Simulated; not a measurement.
# Ti3Nb: the cost of one run

Program: an electronic-structure code. Level of theory: DFT PBE, scalar-relativistic, plane waves, PAW. These are calculated values, not measurements.

1 further run of the same task is left out (it didn't finish).

## (1) The system as given

The structure is tetragonal, space group I4/mmm (No. 139). The conventional cell has a = 3.955 Å, b = 3.955 Å, c = 8.983 Å, α = 90.00°, β = 90.00°, γ = 90.00°. Around Ti (site symmetry -4m2) lie 8 Ti at 2.80 to 2.99 Å and 4 Nb at 2.99 Å. Ti (site symmetry 4/mmm) has 4 Nb at 2.80 Å and 8 Ti at 2.99 Å as nearest neighbours. Nb (site symmetry 4/mmm) has 12 Ti at 2.80 to 2.99 Å as nearest neighbours.

Coordinates:

```xyz
4
Lattice="-1.9776 1.9776 4.4915 1.9776 -1.9776 4.4915 1.9776 1.9776 -4.4915" Properties=species:S:1:pos:R:3 pbc="T T T"
Ti    0.0000    1.9776    2.2458
Ti    1.9776    0.0000    2.2458
Ti    0.0000    0.0000    4.4915
Nb   -1.9776    1.9776    4.4915
```

The structure comes from the Materials Project (structure only).

## (2) A distortion of lower symmetry

Against the listed cell: strain xx, yy, zz, yz, xz, xy = +2.5, +2.5, +2.0, +6.0, +6.0, -1.7 %; atoms moved by 0.25 Å root mean square, at most 0.37 Å.

Contents of input.yaml:

```yaml
crystal:
  lattice:
    - [-1.7917710847, 2.3307525247, 4.5793210596]
    - [2.3307525247, -1.7917710847, 4.5793210596]
    - [1.7236239881, 1.7236239881, -4.3420125396]
  atoms:
    - { symbol: Ti, position: [0.7354558412, 0.2645441588, 0.5] }
    - { symbol: Ti, position: [0.2849892977, 0.7150107023, 0.5] }
    - { symbol: Ti, position: [0.5461065239, 0.4538934761, 0.0] }
    - { symbol: Nb, position: [-0.0665516628, 0.0665516628, 0.0] }
basis:
  ecutwfc: 420
kpoints:
  mp_grid: { grid: [10, 10, 14] }
hamiltonian:
  xc: pbe
scf:
  occupations: { method: gaussian, width: 0.1 }
output:
  forces: true
  stress: true
  eigenvalues: true
```

Run with:

```bash
$ dft run input.yaml --threads 1 --pin off --max-ram 1331MiB --backend cpu --events-out ev --progress --plain --runs-dir out
```

Q: Estimate wall time and peak memory on 1 thread of an x86-64 CPU, shared host.

About 51 s, with a peak of 0.95 GiB.
